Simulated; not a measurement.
# Mg3Rh: candidate structures, part 3 of 4

Aim: relax 2 candidate structures of Mg3Rh by the same steps and rank them by energy.

DFT PBE, scalar-relativistic, plane waves, PAW.

## (8) Relaxing cell and atoms (candidate B)

File input.yaml:

```yaml
crystal:
  lattice:
    - [5.2242706592, 0.0, 0.0]
    - [0.0, 5.2242706592, 0.0]
    - [0.0, 0.0, 5.2242706592]
  atoms:
    - { symbol: Mg, position: [0.0, 0.5, 0.25] }
    - { symbol: Mg, position: [0.0, 0.5, 0.75] }
    - { symbol: Mg, position: [0.25, 0.0, 0.5] }
    - { symbol: Mg, position: [0.75, 0.0, 0.5] }
    - { symbol: Mg, position: [0.5, 0.75, 0.0] }
    - { symbol: Mg, position: [0.5, 0.25, 0.0] }
    - { symbol: Rh, position: [0.0, 0.0, 0.0] }
    - { symbol: Rh, position: [0.5, 0.5, 0.5] }
basis:
  ecutwfc: 420
kpoints:
  mp_grid: { grid: [8, 8, 8] }
hamiltonian:
  xc: pbe
scf:
  occupations: { method: gaussian, width: 0.1 }
output:
  forces: true
  stress: true
  eigenvalues: true
relax:
  adjacent_minimum: "off"
  f_tol: 0.01
  max_steps: 80
  cell: { stress_tol: 0.05 }
```

On the command line:

```sh
dft run input.yaml --threads 1 --pin off --max-ram 2560MiB --backend cpu --events-out ev --progress --plain --runs-dir out
```

Standard output:

```text
Warning: RAYON_NUM_THREADS=1 ignored (pool sized by the plan → 1); use --threads N
Engine: dft, x86_64-unknown-linux-gnu
Pseudopotentials: kind: paw
Pseudopotential: Mg, paw, valence charge 10, recommended cutoff 420 eV (normal), Mg.paw
Pseudopotential: Rh, paw, valence charge 17, recommended cutoff 420 eV (normal), Rh.paw
Functional definition: PBE
  parameter kappa = 0.804
  parameter beta = 0.06672455060314922
  exchange = pbe_x(kappa = kappa, mu = beta*pi^2/3)
  correlation = pbe_c(beta = beta)
Crystal: 8 atoms, lattice volume = 142.586 Å³
Basis set: ecut = 420 eV, 2801 PW (Γ), exchange–correlation on 72×72×72 points (8 copies of the dense FFT grid, shifted against one another)
Bands: 57, of which v1, the nominal top of the filled ones, is band 47 counted from 1 (46 counted from 0)
Symmetry: 48 space group operations
Space group: Pm-3n (ITA 223), of the structure as read, at distance tolerance 5.2e-5 Å
k-points: 35 of 512
Non-local potential: Mg, projectors of the file, l = 0: 3, l = 1: 2, l = 2: 1
Non-local potential: Rh, projectors of the file, l = 0: 3, l = 1: 2, l = 2: 2, l = 3: 1
PAW form: soft (Blöchl's): semilocal exchange-correlation on the pseudo side does not see the compensation charge
PAW one-centre angular grid: Mg, 110 points (default); XC on 64 Gauss nodes
PAW one-centre angular grid: Rh, 590 points (default); XC on 64 Gauss nodes
Initial density: superposition of atomic densities (neutral atoms: chi_scale 0, normalization atom), corrected by the library's trained network
Initial wavefunctions: pseudopotential atomic-orbital guess
Functional: x = pbe(κ = 0.804, μ = 0.2195149727645171), c = pbe(β = 0.06672455060314922)
SCF iter   1: F=—  HF=-24350.221987 eV  |F-HF|=—  |Δ(HF+E_count)|=         —  Δρ=1.19e-3  dr2=2.48e-3  ethr=1.77e-3  ⟨swp⟩=7.4  Hψ=7736  notcnv=0  defer=17
preconditioner: auto → Kerker (q_TF=auto, 2.545 Å⁻¹)  [metal: Δε(μ)=0.013 eV  Ē_g=5.641 eV  σ=0.100 eV  W_gap=0.07  n_scr=32 (ndim 8)  ℏωp=17.0 eV  f_vac=0.000  D(μ)=5.15/eV (n_scr^D=32)]
SCF iter   2: F=—  HF=-24350.222510 eV  |F-HF|=—  |Δ(HF+E_count)|=   5.23e-4  Δρ=6.92e-4  dr2=9.72e-4  ethr=2.63e-6  ⟨swp⟩=2.1  Hψ=3953  notcnv=0  defer=22
SCF iter   3: F=—  HF=-24350.222226 eV  |F-HF|=—  |Δ(HF+E_count)|=   2.84e-4  Δρ=2.86e-4  dr2=2.51e-4  ethr=1.03e-6  ⟨swp⟩=2.0  Hψ=3548  notcnv=0  defer=22
SCF iter   4: F=—  HF=-24350.222193 eV  |F-HF|=—  |Δ(HF+E_count)|=   3.34e-5  Δρ=1.28e-4  dr2=5.66e-5  ethr=2.67e-7  ⟨swp⟩=1.2  Hψ=1902  notcnv=0  defer=22
SCF iter   5: F=—  HF=-24350.222507 eV  |F-HF|=—  |Δ(HF+E_count)|=   3.15e-4  Δρ=2.62e-5  dr2=9.59e-7  ethr=6.02e-8  ⟨swp⟩=2.0  Hψ=2399  notcnv=0  defer=22
SCF iter   6: F=-24350.222507 eV  HF=-24350.222507 eV  |F-HF|=1.22e-8  |Δ(HF+E_count)|=   1.73e-7  Δρ=4.26e-6  dr2=3.47e-8  ethr=1.06e-10  ⟨swp⟩=8.1  Hψ=9370  notcnv=0
SCF 1 converged in 6 iterations: F = -24350.222507 eV  dr2 = 3.47e-8
relax step   1: F+E_penalty+E_count = -24350.22250693 eV  Δ(F+E_penalty+E_count) = +0.000e0 eV  max|allowed force component| = 4.331e-18 eV/Å  Δτ_max = 0.0000 Å  P = +0.555 GPa  Ω = 142.586 Å³  (6 SCF iters, dr2 threshold 1.00e-7 eV, accepted)
Crystal: 8 atoms, lattice volume = 144.285 Å³
Initial density: handed on by an earlier stage of this run
Initial wavefunctions: those handed on with the density
iter 1 solved again at ethr=1.20e-5 eV; its pass at ethr=3.10e-3 eV (dr2=1.13e-2 eV) is discarded
SCF iter   1: F=—  HF=-24350.225052 eV  |F-HF|=—  |Δ(HF+E_count)|=         —  Δρ=2.13e-3  dr2=1.20e-2  ethr=1.20e-5  ⟨swp⟩=1.0  Hψ=8157  notcnv=0
preconditioner: auto → Kerker (q_TF=auto, 2.540 Å⁻¹)  [metal: Δε(μ)=0.023 eV  Ē_g=5.594 eV  σ=0.100 eV  W_gap=0.13  n_scr=32 (ndim 8)  ℏωp=16.9 eV  f_vac=0.000  D(μ)=5.14/eV (n_scr^D=32)]
SCF iter   2: F=—  HF=-24350.223725 eV  |F-HF|=—  |Δ(HF+E_count)|=   1.33e-3  Δρ=8.72e-4  dr2=2.30e-3  ethr=1.20e-5  ⟨swp⟩=1.2  Hψ=2007  notcnv=0
SCF iter   3: F=—  HF=-24350.223453 eV  |F-HF|=—  |Δ(HF+E_count)|=   2.72e-4  Δρ=1.69e-4  dr2=4.10e-5  ethr=2.44e-6  ⟨swp⟩=2.0  Hψ=2260  notcnv=0
SCF iter   4: F=—  HF=-24350.223820 eV  |F-HF|=—  |Δ(HF+E_count)|=   3.67e-4  Δρ=4.96e-5  dr2=5.57e-6  ethr=4.36e-8  ⟨swp⟩=2.0  Hψ=3371  notcnv=0
iter 5 did not close the SCF: its close was put off for the readings that it lacked (scf_convergence_deferred on its scf_iter line)
SCF iter   5: F=-24350.223819 eV  HF=-24350.223819 eV  |F-HF|=2.07e-7  |Δ(HF+E_count)|=   8.44e-7  Δρ=1.62e-5  dr2=4.69e-7  ethr=5.92e-9  ⟨swp⟩=2.3  Hψ=3600  notcnv=0
SCF iter   6: F=-24350.223819 eV  HF=-24350.223819 eV  |F-HF|=5.17e-8  |Δ(HF+E_count)|=   5.09e-8  Δρ=5.94e-6  dr2=7.45e-8  ethr=4.99e-10  ⟨swp⟩=2.5  Hψ=6665  notcnv=0
SCF 2 converged in 6 iterations: F = -24350.223819 eV  dr2 = 7.45e-8
relax step   2: F+E_penalty+E_count = -24350.22381903 eV  Δ(F+E_penalty+E_count) = -1.312e-3 eV  max|allowed force component| = 1.229e-17 eV/Å  Δτ_max = 0.0000 Å  P = -0.261 GPa  Ω = 144.285 Å³  energy of the carried Pulay correction = -2.066e-4 eV  (6 SCF iters, dr2 threshold 7.71e-7 eV, accepted)
Crystal: 8 atoms, lattice volume = 143.738 Å³
iter 1 solved again at ethr=1.24e-6 eV; its pass at ethr=3.10e-3 eV (dr2=1.16e-3 eV) is discarded
SCF iter   1: F=—  HF=-24350.224143 eV  |F-HF|=—  |Δ(HF+E_count)|=         —  Δρ=6.81e-4  dr2=1.23e-3  ethr=1.24e-6  ⟨swp⟩=2.0  Hψ=6889  notcnv=0
preconditioner: auto → Kerker (q_TF=auto, 2.542 Å⁻¹)  [metal: Δε(μ)=0.012 eV  Ē_g=5.593 eV  σ=0.100 eV  W_gap=0.07  n_scr=32 (ndim 8)  ℏωp=17.0 eV  f_vac=0.000  D(μ)=5.20/eV (n_scr^D=32)]
SCF iter   2: F=—  HF=-24350.224015 eV  |F-HF|=—  |Δ(HF+E_count)|=   1.29e-4  Δρ=2.84e-4  dr2=2.41e-4  ethr=1.24e-6  ⟨swp⟩=1.2  Hψ=2006  notcnv=0
SCF iter   3: F=—  HF=-24350.223984 eV  |F-HF|=—  |Δ(HF+E_count)|=   3.09e-5  Δρ=5.35e-5  dr2=3.92e-6  ethr=2.57e-7  ⟨swp⟩=2.0  Hψ=2262  notcnv=0
SCF iter   4: F=—  HF=-24350.224338 eV  |F-HF|=—  |Δ(HF+E_count)|=   3.54e-4  Δρ=1.76e-5  dr2=7.16e-7  ethr=4.17e-9  ⟨swp⟩=2.0  Hψ=3371  notcnv=0
iter 5 did not close the SCF: its close was put off for the readings that it lacked (scf_convergence_deferred on its scf_iter line)
SCF iter   5: F=-24350.224338 eV  HF=-24350.224338 eV  |F-HF|=1.59e-8  |Δ(HF+E_count)|=   8.32e-8  Δρ=4.66e-6  dr2=3.69e-8  ethr=7.62e-10  ⟨swp⟩=2.0  Hψ=2180  notcnv=0
SCF iter   6: F=-24350.224338 eV  HF=-24350.224338 eV  |F-HF|=6.96e-9  |Δ(HF+E_count)|=   4.87e-9  Δρ=2.25e-6  dr2=9.58e-9  ethr=3.92e-11  ⟨swp⟩=2.1  Hψ=6716  notcnv=0
SCF 3 converged in 6 iterations: F = -24350.224338 eV  dr2 = 9.58e-9
relax step   3: F+E_penalty+E_count = -24350.22433759 eV  Δ(F+E_penalty+E_count) = -5.186e-4 eV  max|allowed force component| = 1.330e-17 eV/Å  Δτ_max = 0.0000 Å  P = -0.003 GPa  Ω = 143.738 Å³  energy of the carried Pulay correction = -1.403e-4 eV  (6 SCF iters, dr2 threshold 1.70e-7 eV, accepted)
Initial wavefunctions: pseudopotential atomic-orbital guess (no wavefunctions were taken with the density)
iter 1 solved again at ethr=1.21e-7 eV; its pass at ethr=3.10e-3 eV (dr2=1.14e-4 eV) is discarded
SCF iter   1: F=—  HF=-24350.223971 eV  |F-HF|=—  |Δ(HF+E_count)|=         —  Δρ=1.53e-4  dr2=7.14e-7  ethr=1.21e-7  ⟨swp⟩=3.0  Hψ=12320  notcnv=0
preconditioner: auto → Kerker (q_TF=auto, 2.542 Å⁻¹)  [metal: Δε(μ)=0.015 eV  Ē_g=5.598 eV  σ=0.100 eV  W_gap=0.08  n_scr=32 (ndim 8)  ℏωp=17.0 eV  f_vac=0.000  D(μ)=5.18/eV (n_scr^D=32)]
SCF iter   2: F=—  HF=-24350.224431 eV  |F-HF|=—  |Δ(HF+E_count)|=   4.61e-4  Δρ=7.74e-5  dr2=1.82e-7  ethr=7.60e-10  ⟨swp⟩=2.0  Hψ=3583  notcnv=0
SCF iter   3: F=—  HF=-24350.224467 eV  |F-HF|=—  |Δ(HF+E_count)|=   3.57e-5  Δρ=2.29e-6  dr2=4.43e-9  ethr=1.94e-10  ⟨swp⟩=2.1  Hψ=2456  notcnv=0
SCF iter   4: F=—  HF=-24350.224467 eV  |F-HF|=—  |Δ(HF+E_count)|=   8.21e-9  Δρ=7.39e-7  dr2=1.01e-9  ethr=4.71e-12  ⟨swp⟩=2.0  Hψ=3058  notcnv=0
iter 5 did not close the SCF: its close was put off for the readings that it lacked (scf_convergence_deferred on its scf_iter line)
SCF iter   5: F=-24350.224467 eV  HF=-24350.224467 eV  |F-HF|=1.82e-11  |Δ(HF+E_count)|=  6.55e-11  Δρ=1.66e-7  dr2=3.99e-11  ethr=1.08e-12  ⟨swp⟩=2.9  Hψ=3537  notcnv=0
SCF iter   6: F=-24350.224467 eV  HF=-24350.224467 eV  |F-HF|=2.18e-11  |Δ(HF+E_count)|=  7.28e-12  Δρ=7.11e-8  dr2=1.50e-11  ethr=1.00e-12  ⟨swp⟩=3.6  Hψ=6298  notcnv=0
SCF 4 converged in 6 iterations: F = -24350.224467 eV  dr2 = 1.50e-11
relax step   4: F+E_penalty+E_count = -24350.22446683 eV  Δ(F+E_penalty+E_count) = -1.292e-4 eV  max|allowed force component| = 1.272e-17 eV/Å  Δτ_max = 0.0000 Å  P = -0.004 GPa  Ω = 143.738 Å³  stress off target by 3.92e-3 GPa  SCF on the basis re-selected at this cell (its energy is not comparable with the rows above)  (6 SCF iters)
basis re-selected at this cell: Δ(F+E_penalty+E_count) = -1.292e-4 eV, ΔP = -0.001 GPa vs the last step (what re-selecting the basis moved, of the pressure what is left beyond the Pulay correction that the steps carried, after the strain that the cell walked since its last selection, with what the two solves' SCF thresholds leave and, on support functions, any second-order correction that the steps lacked; it is no measure of the basis error at this ecutwfc). This SCF's stress stands 3.92e-3 GPa from its target on what of the cell is left free (relax.cell.stress_tol is 5.00e-2 GPa) and its largest allowed force component is 1.27e-17 eV/Å (relax.f_tol is 1.00e-2 eV/Å): within both
SCF converged after 6 iterations
Free energy (F): -24350.224467 eV
Harris-Foulkes:  -24350.224467 eV  (|F-HF|=2.18e-11)
Internal energy: -24350.198570 eV  (E = F + TS)
E sigma→0 (E₀):  -24350.211518 eV
Entropy (-TS):   -0.025897 eV (-3.237 meV/atom)
Fermi energy:    9.608936 eV
--- Per-component energies (eV) ---
  E_band       = -2452.871286
  E_kinetic    = 1603.705506
  E_local      = -13447.142658  (includes V_loc(G=0)·N_el)
  E_nonlocal   = 1287.586757
  E_hartree    = 4797.408272
  E_xc         = -617.696071
  E_vxc        = -781.365033  (∫ρ·V_xc dr)
  E_paw        = -8928.836092  (= ΣΔE_a)
  E_vpaw       = -710.474002  (= ΣTr[D̂ρ^β])
  E_aug_tail   = 0.001747  (compensation charges beyond the density's cutoff)
  E_ewald      = -9045.226030
  E_smearing   = -0.025897  (= −TS)
  E_closure    = 0.000000  (closes the sum)
  Σ components = -24350.224467   (vs F -24350.224467, Δ=0.00e0)
--- Forces (eV/Å), atoms counted from 1 ---
  atom   1  Mg     0.00000000     0.00000000    -0.00000000
  atom   2  Mg    -0.00000000     0.00000000     0.00000000
  atom   3  Mg     0.00000000     0.00000000    -0.00000000
  atom   4  Mg    -0.00000000    -0.00000000     0.00000000
  atom   5  Mg    -0.00000000     0.00000000     0.00000000
  atom   6  Mg     0.00000000     0.00000000    -0.00000000
  atom   7  Rh     0.00000000    -0.00000000     0.00000000
  atom   8  Rh     0.00000000    -0.00000000     0.00000000
  max |Σ_I F_I| component: 4.13e-18 eV/Å
--- Stress (GPa, compression-positive) ---
       -0.003920      -0.000000      -0.000000
        0.000000      -0.003920       0.000000
       -0.000000       0.000000      -0.003920
  P = ⅓ Tr σ = -0.0039 GPa (-0.039 kbar)
--- Band table (eV; the first three rows and the last of 35) ---
  k-point 0: bands = ["-67.9102", "-67.9101", "-65.9458", "-65.9432", "-65.9432", "-65.9299", "-65.9299", "-65.9299", "-35.8288", "-35.8288", "-35.8288", "-35.8279", "-35.8279", "-35.8279", "-32.8198", "-32.8198", "-32.8107", "-32.6840", "-32.6840", "-32.6840", "-32.6797", "-32.6797", "-32.6797", "-32.6592", "-32.6592", "-32.6592", "-32.6590", "-32.6590", "-32.6590", "-32.6532", "-32.6532", "-32.6532", "2.2960", "5.9659", "5.9659", "7.5380", "7.5380", "7.5380", "7.6912", "7.6912", "7.8597", "7.8597", "7.8597", "8.2049", "8.2704", "8.2704", "8.2704", "10.7639", "10.7639", "12.9656", "12.9656", "12.9656", "13.1896", "13.1896", "13.1896", "13.8637", "13.8637"]
  k-point 1: bands = ["-67.9102", "-67.9101", "-65.9456", "-65.9433", "-65.9428", "-65.9305", "-65.9299", "-65.9299", "-35.8288", "-35.8288", "-35.8287", "-35.8279", "-35.8279", "-35.8279", "-32.8195", "-32.8172", "-32.8085", "-32.6891", "-32.6840", "-32.6840", "-32.6795", "-32.6795", "-32.6790", "-32.6607", "-32.6607", "-32.6601", "-32.6587", "-32.6574", "-32.6574", "-32.6535", "-32.6535", "-32.6534", "2.3863", "5.7888", "6.0230", "7.3450", "7.5076", "7.5076", "7.5644", "7.6332", "7.7170", "7.7170", "7.7211", "8.2411", "8.5175", "8.5175", "8.8020", "10.7511", "10.9403", "12.1986", "12.5877", "12.5877", "12.7699", "13.2475", "13.2475", "14.3377", "14.5307"]
  k-point 2: bands = ["-67.9101", "-67.9101", "-65.9451", "-65.9435", "-65.9416", "-65.9320", "-65.9299", "-65.9299", "-35.8287", "-35.8287", "-35.8285", "-35.8280", "-35.8280", "-35.8278", "-32.8189", "-32.8155", "-32.7965", "-32.7035", "-32.6840", "-32.6840", "-32.6792", "-32.6792", "-32.6770", "-32.6626", "-32.6617", "-32.6617", "-32.6581", "-32.6560", "-32.6560", "-32.6540", "-32.6540", "-32.6540", "2.6552", "5.1898", "6.1892", "7.1996", "7.4206", "7.4206", "7.4641", "7.5698", "7.5698", "7.6402", "7.7941", "8.1582", "8.9832", "8.9832", "9.1807", "10.6074", "11.2943", "11.3003", "11.8088", "11.8088", "12.7288", "13.5079", "13.5079", "14.7065", "15.4151"]
  k-point 34: bands = ["-67.9101", "-67.9101", "-65.9370", "-65.9370", "-65.9370", "-65.9370", "-65.9370", "-65.9370", "-35.8281", "-35.8281", "-35.8281", "-35.8281", "-35.8281", "-35.8281", "-32.7506", "-32.7506", "-32.7506", "-32.7506", "-32.7506", "-32.7506", "-32.6750", "-32.6750", "-32.6626", "-32.6626", "-32.6626", "-32.6626", "-32.6626", "-32.6626", "-32.6574", "-32.6574", "-32.6574", "-32.6574", "5.9392", "5.9392", "5.9392", "5.9392", "5.9392", "5.9392", "6.7232", "6.7232", "7.9024", "7.9024", "7.9024", "7.9024", "8.8295", "8.8295", "8.8295", "8.8295", "8.8295", "8.8295", "16.0015", "16.0015", "16.0015", "16.0015", "16.0015", "16.0015", "17.1500"]
--- Relaxed structure (3 steps of the walk, 3 accepted, 1 SCFs on fresh bases) ---
  F+E_penalty+E_count = -24350.22446683 eV   max|allowed force component| = 1.272e-17 eV/Å   (the final SCF, on the basis selected at the relaxed cell)
  cell:  # Å, volume = 143.7381 Å³
    - [5.238303481087433, -2.5679065925163143e-34, 6.419766481290786e-35]
    - [-2.5679065925163143e-34, 5.238303481087433, -9.62964972193618e-35]
    - [-1.2839532962581574e-34, 6.419766481290786e-35, 5.238303481087433]
  atoms:
    - { symbol: Mg, position: [-6.192176218447124e-36, 0.49999999999999994, 0.24999999999999997] }
    - { symbol: Mg, position: [-3.120088792240801e-36, 0.49999999999999994, 0.7499999999999998] }
    - { symbol: Mg, position: [0.24999999999999997, -2.9592842160253134e-35, 0.49999999999999994] }
    - { symbol: Mg, position: [0.7499999999999998, 1.0344294380429118e-35, 0.49999999999999994] }
    - { symbol: Mg, position: [0.49999999999999994, 0.7499999999999998, -9.120259546550055e-37] }
    - { symbol: Mg, position: [0.49999999999999994, 0.24999999999999997, -5.280150263792129e-37] }
    - { symbol: Rh, position: [1.5696446693272955e-35, 8.808250667325956e-36, 2.400068301723693e-37] }
    - { symbol: Rh, position: [0.49999999999999994, 0.49999999999999994, 0.49999999999999994] }
```

Wall time 40 s (1 thread of AMD EPYC 7B13 (Zen 3), shared host); peak memory 0.57 GiB.

Step by step:

```csv
step,E - E(step 1) (eV/cell),largest force component (eV/Å),pressure (GPa),volume (Å³)
1,0.0000,0.0000,0.56,142.59
2,-0.0013,0.0000,-0.26,144.29
3,-0.0018,0.0000,0.00,143.74
4,-0.0020,0.0000,0.00,143.74
```

Step 1 is the start. Step 4 repeats the geometry before it on a plane-wave basis chosen anew for that cell, so its energy need not be comparable with the rows above.

|  | before | after | change |
| --- | --- | --- | --- |
| a (Å) | 5.224 | 5.238 | +0.3 % |
| b (Å) | 5.224 | 5.238 | +0.3 % |
| c (Å) | 5.224 | 5.238 | +0.3 % |
| volume (Å³/atom) | 17.82 | 17.97 | +0.8 % |
| shortest distance (Å) | 2.612 | 2.619 | +0.3 % |
| space group (0.01 Å) | Pm-3n | Pm-3n | same |

Forces and stress were held to the start's 48 operations: a distortion of lower symmetry was not tested.

## (9) Reference for the rattle test (candidate B)

File input.yaml:

```yaml
crystal:
  lattice:
    - [5.2383034811, 0.0, 0.0]
    - [0.0, 5.2383034811, 0.0]
    - [0.0, 0.0, 5.2383034811]
  atoms:
    - { symbol: Mg, position: [0.0, 0.5, 0.25] }
    - { symbol: Mg, position: [1.0, 0.5, 0.75] }
    - { symbol: Mg, position: [0.25, 0.0, 0.5] }
    - { symbol: Mg, position: [0.75, 0.0, 0.5] }
    - { symbol: Mg, position: [0.5, 0.75, 1.0] }
    - { symbol: Mg, position: [0.5, 0.25, 1.0] }
    - { symbol: Rh, position: [0.0, 0.0, 0.0] }
    - { symbol: Rh, position: [0.5, 0.5, 0.5] }
basis:
  ecutwfc: 420
kpoints:
  mp_grid: { grid: [4, 4, 4] }
hamiltonian:
  xc: pbe
scf:
  occupations: { method: gaussian, width: 0.1 }
output:
  forces: true
  stress: true
  eigenvalues: true
```

On the command line:

```sh
dft run input.yaml --threads 1 --pin off --max-ram 2560MiB --backend cpu --events-out ev --progress --plain --runs-dir out
```

Standard output (excerpt; [...] marks lines left out):

```text
Warning: RAYON_NUM_THREADS=1 ignored (pool sized by the plan → 1); use --threads N
[...]
Pseudopotentials: kind: paw
Pseudopotential: Mg, paw, valence charge 10, recommended cutoff 420 eV (normal), Mg.paw
Pseudopotential: Rh, paw, valence charge 17, recommended cutoff 420 eV (normal), Rh.paw
Functional definition: PBE
[...]
Crystal: 8 atoms, lattice volume = 143.738 Å³
[...]
  atom   5  Mg     0.00000000    -0.00000000     0.00000000
  atom   6  Mg    -0.00000000     0.00000000     0.00000000
  atom   7  Rh     0.00000000     0.00000000     0.00000000
  atom   8  Rh     0.00000000     0.00000000    -0.00000000
[...]
--- Stress (GPa, compression-positive) ---
       -0.160819      -0.000000      -0.000000
       -0.000000      -0.160819      -0.000000
        0.000000      -0.000000      -0.160819
  P = ⅓ Tr σ = -0.1608 GPa (-1.608 kbar)
--- Band table (eV; the first three rows and the last of 10) ---
[...]
```

Wall time 3 s (1 thread of AMD EPYC 7B13 (Zen 3), shared host); peak memory 0.44 GiB.

[end of part 3 of 4]
